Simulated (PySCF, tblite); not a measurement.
# C5H8Ge2O2: geometry, infrared bands and NMR shifts

Wanted: the infrared bands and NMR shifts of C5H8Ge2O2 (`[CH3][GeH2][C]#C[C](=O)[GeH2][CH]=O`), by calculation.

Computed with tblite 0.8.0 and PySCF 2.14.0, with density-fitted response routines of our own, on a single molecule in the gas phase. Atoms count from 0, in the outputs and in this text.

### Step 1. The starting structure

17 atoms, charge 0, multiplicity 1; geometry from: force field or distance geometry start.

Bonds of the start (Å): C0–Ge1 1.94, Ge1–C2 1.90, C2–C3 1.21, C3–C4 1.44, C4–O5 1.25, C4–Ge6 1.92, Ge6–C7 1.94, C7–O8 1.24, C0–H9 1.12, C0–H10 1.10, C0–H11 1.11, Ge1–H12 1.52, Ge1–H13 1.56, Ge6–H14 1.55, Ge6–H15 1.53, C7–H16 1.11.

### Step 2. Relaxing the molecule with GFN2-xTB

The job: settings as JSON, then the geometry in Å.

```
{"job": {"kind": "relax", "xc": "GFN2-xTB", "basis": "xTB"}, "charge": 0, "multiplicity": 1}
C      3.012700     1.367500    -0.265000
Ge     2.857800    -0.472800     0.322000
C      1.003500    -0.885300     0.402500
C     -0.180700    -1.128100     0.452600
C     -1.582100    -1.436700     0.562900
O     -1.941000    -2.256400     1.436800
Ge    -2.906300    -0.655000    -0.583300
C     -3.213400     1.186800    -0.063000
O     -3.327900     1.487300     1.130600
H      2.679900     1.985500     0.610100
H      2.388800     1.512300    -1.160600
H      4.098000     1.522700    -0.458700
H      3.514500    -1.358900    -0.722000
H      3.551400    -0.714500     1.697900
H     -4.212300    -1.485200    -0.490500
H     -2.452100    -0.628200    -2.044700
H     -3.297700     1.971100    -0.837400
```

Started as:

```console
$ OMP_NUM_THREADS=1 python probes_run.py task.json out
```

The driver reads the jobs from task.json and runs them one after another.

Standard output:

```text
step      E/eV     max force
  0    -723.59106    3.527
  1    -723.73259    3.490
  2    -723.87834    0.846
  3    -723.90555    1.252
  4    -723.94126    0.626
  5    -723.95521    0.396
  6    -723.96877    0.375
  7    -723.98001    0.410
  8    -723.99127    0.277
  9    -723.99850    0.221
 10    -724.00612    0.188
 11    -724.01054    0.138
 12    -724.01340    0.185
 13    -724.01598    0.181
 14    -724.01838    0.126
 15    -724.02023    0.123
 16    -724.02157    0.082
 17    -724.02262    0.085
 18    -724.02368    0.109
 19    -724.02481    0.100
 20    -724.02598    0.103
 21    -724.02717    0.097
 22    -724.02825    0.088
 23    -724.02909    0.075
 24    -724.02974    0.083
 25    -724.03037    0.082
 26    -724.03107    0.091
 27    -724.03186    0.081
 28    -724.03266    0.083
 29    -724.03341    0.076
 30    -724.03407    0.070
 31    -724.03473    0.070
 32    -724.03548    0.086
 33    -724.03636    0.080
 34    -724.03728    0.098
 35    -724.03804    0.080
 36    -724.03858    0.049
 37    -724.03904    0.046
 38    -724.03955    0.065
 39    -724.04007    0.083
 40    -724.04052    0.065
 41    -724.04087    0.039
 42    -724.04115    0.041
 43    -724.04142    0.048
 44    -724.04168    0.056
 45    -724.04193    0.045
 46    -724.04218    0.036
 47    -724.04242    0.042
 48    -724.04267    0.035
 49    -724.04294    0.039
 50    -724.04322    0.040
 51    -724.04347    0.038
 52    -724.04370    0.042
 53    -724.04390    0.037
 54    -724.04410    0.032
 55    -724.04428    0.027
 56    -724.04445    0.038
 57    -724.04466    0.042
 58    -724.04497    0.049
 59    -724.04540    0.056
 60    -724.04590    0.044
 61    -724.04640    0.049
 62    -724.04694    0.054
 63    -724.04773    0.086
 64    -724.04883    0.103
 65    -724.04992    0.152
 66    -724.04895    0.406
 67    -724.05189    0.080
 68    -724.05273    0.069
 69    -724.05426    0.077
 70    -724.05510    0.125
 71    -724.05633    0.148
 72    -724.05716    0.084
 73    -724.05797    0.112
 74    -724.05879    0.067
 75    -724.05954    0.129
 76    -724.06058    0.095
 77    -724.06196    0.090
 78    -724.06367    0.095
 79    -724.06421    0.315
 80    -724.06599    0.090
 81    -724.06675    0.069
 82    -724.06747    0.122
 83    -724.06790    0.053
 84    -724.06850    0.061
 85    -724.06904    0.068
 86    -724.06940    0.064
 87    -724.06994    0.066
 88    -724.07046    0.064
 89    -724.07098    0.050
 90    -724.07147    0.116
 91    -724.07205    0.065
 92    -724.07276    0.075
 93    -724.07342    0.073
 94    -724.07389    0.068
 95    -724.07437    0.062
 96    -724.07485    0.060
 97    -724.07522    0.047
 98    -724.07542    0.067
 99    -724.07554    0.043
100    -724.07569    0.030
101    -724.07589    0.046
102    -724.07616    0.049
103    -724.07636    0.032
104    -724.07647    0.024
105    -724.07654    0.027
106    -724.07665    0.033
107    -724.07683    0.068
108    -724.07714    0.068
109    -724.07761    0.061
110    -724.07795    0.101
111    -724.07803    0.039
112    -724.07814    0.028
113    -724.07829    0.065
114    -724.07851    0.092
115    -724.07891    0.087
116    -724.07943    0.073
117    -724.08000    0.069
118    -724.08054    0.105
119    -724.08077    0.220
120    -724.08141    0.213
121    -724.08219    0.058
122    -724.08273    0.035
123    -724.08338    0.159
124    -724.08360    0.040
125    -724.08383    0.039
126    -724.08465    0.198
127    -724.08507    0.054
128    -724.08533    0.031
129    -724.08550    0.082
130    -724.08559    0.032
131    -724.08566    0.023
132    -724.08575    0.021
133    -724.08587    0.029
134    -724.08599    0.034
135    -724.08611    0.032
136    -724.08625    0.028
137    -724.08637    0.032
138    -724.08647    0.037
139    -724.08656    0.034
140    -724.08666    0.020
141    -724.08676    0.018
142    -724.08687    0.020
143    -724.08697    0.025
144    -724.08712    0.039
145    -724.08737    0.049
146    -724.08781    0.056
147    -724.08843    0.073
148    -724.08896    0.064
149    -724.08936    0.111
150    -724.08971    0.069
151    -724.09029    0.063
152    -724.09074    0.077
153    -724.09124    0.108
154    -724.09173    0.124
155    -724.09238    0.136
156    -724.09320    0.126
157    -724.09381    0.211
158    -724.09395    0.178
159    -724.09497    0.084
160    -724.09559    0.160
161    -724.09669    0.149
162    -724.09774    0.183
163    -724.09870    0.091
164    -724.09919    0.306
165    -724.10003    0.091
166    -724.10053    0.044
167    -724.10136    0.140
168    -724.10194    0.151
169    -724.10285    0.139
170    -724.10370    0.116
171    -724.10476    0.050
172    -724.10340    0.516
173    -724.10575    0.080
174    -724.10615    0.047
175    -724.10561    0.450
176    -724.10701    0.047
177    -724.10732    0.034
178    -724.10759    0.273
179    -724.10810    0.042
180    -724.10834    0.032
181    -724.10902    0.129
182    -724.10943    0.042
183    -724.10989    0.060
184    -724.11013    0.211
185    -724.11103    0.102
186    -724.11170    0.094
187    -724.11261    0.243
188    -724.11421    0.175
189    -724.11603    0.132
190    -724.11781    0.145
191    -724.11936    0.091
192    -724.12116    0.076
193    -724.12248    0.090
194    -724.12286    0.198
195    -724.12348    0.072
196    -724.12400    0.061
197    -724.12437    0.055
198    -724.12473    0.081
199    -724.12518    0.105
200    -724.12573    0.084
201    -724.12607    0.074
202    -724.12646    0.048
203    -724.12675    0.047
204    -724.12701    0.036
205    -724.12719    0.036
206    -724.12731    0.028
207    -724.12738    0.025
208    -724.12743    0.022
209    -724.12747    0.026
210    -724.12752    0.027
211    -724.12757    0.031
212    -724.12762    0.031
213    -724.12770    0.029
214    -724.12779    0.029
215    -724.12789    0.021
216    -724.12799    0.020
217    -724.12809    0.019
218    -724.12816    0.026
219    -724.12825    0.028
220    -724.12835    0.021
221    -724.12845    0.020
222    -724.12853    0.029
223    -724.12860    0.023
224    -724.12866    0.033
225    -724.12871    0.026
226    -724.12877    0.031
227    -724.12885    0.031
228    -724.12896    0.033
229    -724.12910    0.034
230    -724.12926    0.041
231    -724.12942    0.041
232    -724.12957    0.036
233    -724.12972    0.030
234    -724.12988    0.035
235    -724.13003    0.034
236    -724.13017    0.027
237    -724.13034    0.031
238    -724.13050    0.031
239    -724.13067    0.037
240    -724.13077    0.019
241    -724.13082    0.029
242    -724.13085    0.019
243    -724.13087    0.016
244    -724.13088    0.011
245    -724.13088    0.005
```

Step by step: (not every step is listed)

```tsv
step	energy from step 0 (eV)	largest force (eV/Å)
0	0.0000	3.5275
1	-0.1415	3.4903
2	-0.2873	0.8457
3	-0.3145	1.2518
4	-0.3502	0.6265
5	-0.3641	0.3957
6	-0.3777	0.3746
7	-0.3890	0.4098
8	-0.4002	0.2767
31	-0.4437	0.0696
54	-0.4530	0.0319
77	-0.4709	0.0902
100	-0.4846	0.0297
123	-0.4923	0.1594
146	-0.4968	0.0556
169	-0.5118	0.1391
192	-0.5301	0.0763
215	-0.5368	0.0214
238	-0.5394	0.0311
240	-0.5397	0.0193
241	-0.5398	0.0287
242	-0.5398	0.0186
243	-0.5398	0.0161
244	-0.5398	0.0112
245	-0.5398	0.0046
```

Close pairs (by a distance rule), those that changed most:

```tsv
bond	before (Å)	after (Å)	change (Å)
C4–Ge6	1.918	2.041	+0.124
Ge6–C7	1.938	2.006	+0.068
Ge1–H13	1.560	1.501	-0.058
C4–O5	1.251	1.202	-0.049
Ge6–H14	1.550	1.510	-0.040
C7–O8	1.236	1.200	-0.036
C0–H9	1.122	1.087	-0.035
C3–C4	1.439	1.412	-0.027
```

The next job starts from the end point, and lists it.

### Step 3. Harmonic vibrations with GFN2-xTB

The job: settings as JSON, then the geometry in Å.

```
{"job": {"kind": "ir", "xc": "GFN2-xTB", "basis": "xTB"}, "charge": 0, "multiplicity": 1}
C      2.369434     1.535109    -0.136572
Ge     2.557134    -0.338174     0.401040
C      0.833019    -1.139912     0.525724
C     -0.288504    -1.600387     0.584069
C     -1.656965    -1.949796     0.565629
O     -2.216096    -2.843042     1.142997
Ge    -2.687082    -0.644668    -0.618890
C     -2.089153     1.227807    -0.218744
O     -0.956830     1.587508    -0.385225
H      1.784126     2.077947     0.601418
H      1.847479     1.602729    -1.087514
H      3.340549     2.013938    -0.233281
H      3.304323    -1.182523    -0.590014
H      3.189490    -0.517571     1.750764
H     -4.180102    -0.818010    -0.474527
H     -2.322774    -0.922670    -2.053293
H     -2.835045     1.923745     0.216510
```

Standard output:

```text
mode    cm-1     km/mol
  1     -28.5      0.92
  2      27.3      3.29
  3      39.9      2.76
  4      55.8      5.31
  5      79.1      1.36
  6      81.0      2.45
  7     105.7      0.78
  8     123.9      0.21
  9     200.2      2.85
 10     236.1      9.94
 11     246.5     17.55
 12     265.5      8.75
 13     318.2      7.26
 14     351.1      3.57
 15     408.0     44.69
 16     415.8     60.97
 17     447.4      2.98
 18     523.3     65.96
 19     593.8     28.89
 20     600.3     50.88
 21     621.1     34.45
 22     638.8      3.89
 23     650.4     49.30
 24     664.5    215.26
 25     772.0    264.65
 26     802.1    327.10
 27     806.6     53.84
 28     821.2     82.55
 29     832.1    112.65
 30    1011.9     71.91
 31    1324.4      4.96
 32    1329.4     61.12
 33    1439.0      0.80
 34    1441.8      1.86
 35    1721.6    653.89
 36    1731.1     73.66
 37    1902.5    254.39
 38    1973.5    292.68
 39    1990.8    432.67
 40    2020.8    498.97
 41    2209.9     25.80
 42    2694.9    139.21
 43    3014.0     11.31
 44    3017.1     18.26
 45    3022.0     21.43
```

Which atoms move in the most intense modes:

```tsv
cm⁻¹	km/mol	atoms
664	215.3	H13 32 %, H12 27 %
772	264.6	H16 35 %, C7 22 %, H15 15 %, H14 14 %
802	327.1	H11 17 %, H15 14 %, H14 12 %, H16 10 %
1722	653.9	C7 33 %, O8 26 %, C4 25 %, O5 16 %
1902	254.4	H14 66 %, H15 32 %
1974	292.7	H13 50 %, H12 49 %
1991	432.7	H15 66 %, H14 32 %
2021	499.0	H12 49 %, H13 49 %
```

### Step 4. Shielding tensors: PBE0/pcSseg-1

The job, as its differences from that of step 3:

```diff
@@ -1,2 +1,2 @@
-{"job": {"kind": "ir", "xc": "GFN2-xTB", "basis": "xTB"}, "charge": 0, "multiplicity": 1}
+{"job": {"kind": "nmr", "xc": "PBE0", "basis": "pcSseg-1"}, "charge": 0, "multiplicity": 1}
 C      2.369434     1.535109    -0.136572
```

Level: GIAO PBE0/pcSseg-1 NMR shielding, non-relativistic, gas phase.

Standard output:

```text
coarse grid: 70872 points
cycle   1  E = -4497.9799108364  dE = -9.538e-02  |g| = 1.598e+00  |ddm| = 4.423e+00
cycle   2  E = -4496.8437117528  dE =  1.136e+00  |g| = 2.831e+00  |ddm| = 3.474e+00
cycle   3  E = -4498.2251117582  dE = -1.381e+00  |g| = 6.126e-01  |ddm| = 2.921e+00
cycle   4  E = -4498.2899895517  dE = -6.488e-02  |g| = 1.492e-01  |ddm| = 5.274e-01
cycle   5  E = -4498.2925341072  dE = -2.545e-03  |g| = 6.292e-02  |ddm| = 1.728e-01
cycle   6  E = -4498.2932322251  dE = -6.981e-04  |g| = 2.688e-02  |ddm| = 6.427e-02
cycle   7  E = -4498.2933657982  dE = -1.336e-04  |g| = 5.735e-03  |ddm| = 2.418e-02
cycle   8  E = -4498.2933710175  dE = -5.219e-06  |g| = 3.173e-03  |ddm| = 6.093e-03
cycle   9  E = -4498.2933733618  dE = -2.344e-06  |g| = 9.214e-04  |ddm| = 3.259e-03
final grid: 147512 points
cycle  10  E = -4498.2933748122  dE =  5.299e-07  |g| = 1.834e-03  |ddm| = 3.480e-03
cycle  11  E = -4498.2933714272  dE =  3.385e-06  |g| = 4.186e-03  |ddm| = 4.387e-03
cycle  12  E = -4498.2933755449  dE = -4.118e-06  |g| = 3.658e-04  |ddm| = 3.051e-03
cycle  13  E = -4498.2933755680  dE = -2.315e-08  |g| = 6.257e-05  |ddm| = 3.007e-04
cycle  14  E = -4498.2933755688  dE = -7.894e-10  |g| = 1.546e-05  |ddm| = 6.056e-05
converged SCF energy = -4498.2933755688

GIAO shielding tensors (ppm)
atom      isotropic    diamagn.    paramagn.     s11        s22        s33       span
  0 C      190.212     251.014     -60.801    184.357    190.852    195.428     11.072
  1 Ge    1521.127    2755.271   -1234.144   1437.286   1501.892   1624.203    186.918
  2 C       49.364     273.625    -224.261     -8.708     23.339    133.460    142.168
  3 C       81.942     259.224    -177.283    -24.141    -10.531    280.496    304.637
  4 C      -23.346     255.140    -278.487   -114.660    -44.138     88.759    203.418
  5 O     -514.128     398.739    -912.867  -1441.009   -456.810    355.433   1796.442
  6 Ge    1562.700    2756.009   -1193.309   1492.274   1569.406   1626.421    134.147
  7 C      -52.578     251.306    -303.884   -163.915    -83.644     89.825    253.740
  8 O     -580.565     407.151    -987.716  -1603.770   -525.981    388.056   1991.826
  9 H       30.481      31.768      -1.287     25.680     27.533     38.229     12.549
 10 H       30.099      32.189      -2.090     24.753     27.630     37.915     13.162
 11 H       31.251      27.031       4.220     26.028     27.710     40.016     13.989
 12 H       27.265      28.332      -1.067     20.649     22.208     38.937     18.288
 13 H       27.335      28.161      -0.827     20.375     22.189     39.440     19.064
 14 H       27.034      29.128      -2.094     21.363     21.972     37.768     16.405
 15 H       27.220      29.119      -1.899     21.273     23.679     36.707     15.434
 16 H       19.168      27.972      -8.804     14.220     18.653     24.632     10.413
```

It took 89 s on 1 thread of Arm Neoverse V1, shared host; peak memory 1.1 GiB.

Shifts follow as δ = σ(reference) − σ, with reference shieldings (ppm) from runs at the same level and on the same kind of geometry: ¹H TMS 31.72, ¹³C TMS 186.9, ¹⁷O H2O 336.1, ⁷³Ge GeMe4 1331. The references are single molecules in the gas phase, so shifts against H2O, NH3, PH3, H3PO4 or CFCl3 are not on the usual liquid scales and can be off by tens of ppm. Atoms listed in one row are averaged.

```tsv
atoms	environment	σ (ppm)	δ (ppm)
C7	carbonyl carbon	-52.6	239.5
C4	carbonyl carbon	-23.3	210.3
C2	alkyne carbon	49.4	137.6
C3	alkyne carbon	81.9	105.0
C0	methyl carbon bonded to Ge	190.2	-3.3
H16	hydrogen on a carbonyl carbon	19.17	12.55
H14, H15	hydrogen on a germanium bonded to 2 C	27.13	4.59
H12, H13	hydrogen on a germanium bonded to 2 C	27.30	4.42
H9, H10, H11	hydrogen on a methyl carbon bonded to Ge	30.61	1.11
Ge1	germanium bonded to 2 C, 2 H	1521	-190
Ge6	germanium bonded to 2 C, 2 H	1563	-232
O8	carbonyl oxygen	-580.6	916.6
O5	carbonyl oxygen	-514.1	850.2
```

The run also stored atomic charges by several schemes (e):

```tsv
atoms	Mulliken	IAO	Hirshfeld	ESP fit
C0	-0.54	-0.67	-0.19	-0.60
Ge1	0.49	0.69	0.38	0.66
C2	-0.31	-0.23	-0.11	-0.22
C3	0.05	-0.09	-0.06	-0.20
C4	-0.04	0.18	0.09	0.57
O5	-0.32	-0.35	-0.21	-0.43
Ge6	0.39	0.49	0.30	0.03
C7	0.00	0.05	0.06	0.41
O8	-0.33	-0.35	-0.19	-0.42
```

Mayer bond orders: C0–Ge1 1.03, Ge1–C2 0.79, C2–C3 2.48, C3–C4 0.98, C4–O5 1.89, C4–Ge6 0.83, Ge6–C7 0.81, C7–O8 1.94.

### Step 5. What came out

```
                                                              quantity                                 value
                             strongest single infrared mode (GFN2-xTB)                 1722 cm⁻¹, 654 km/mol
                                          zero-point energy (GFN2-xTB)                         62.3 kcal/mol
                                ¹³C shifts against TMS (PBE0/pcSseg-1)  239.5, 210.3, 137.6, 105.0, -3.3 ppm
¹H shifts against TMS (PBE0/pcSseg-1, means over atoms taken as alike)           12.55, 4.59, 4.42, 1.11 ppm
                             ⁷³Ge shifts against GeMe4 (PBE0/pcSseg-1)                        -190, -232 ppm
                                ¹⁷O shifts against H2O (PBE0/pcSseg-1)                      916.6, 850.2 ppm
```

What this shows: Relaxing lowered the energy by 0.540 eV in 245 steps; the close pair that moved most is C4–Ge6, from 1.918 to 2.041 Å. The lowest mode is imaginary (28i cm⁻¹), so the xTB geometry is not a minimum. The strongest single mode, at 1722 cm⁻¹, moves mainly C7, O8 and C4. GFN2-xTB is a fitted tight-binding method: band positions and strengths are rough. Its intensities can rank the bands wrongly. At PBE0/pcSseg-1: Shielding is most anisotropic at O8 (span 1992 ppm, paramagnetic term -988 ppm). Spin-orbit coupling is left out, which matters for shieldings and couplings at and beside the heavy atoms.
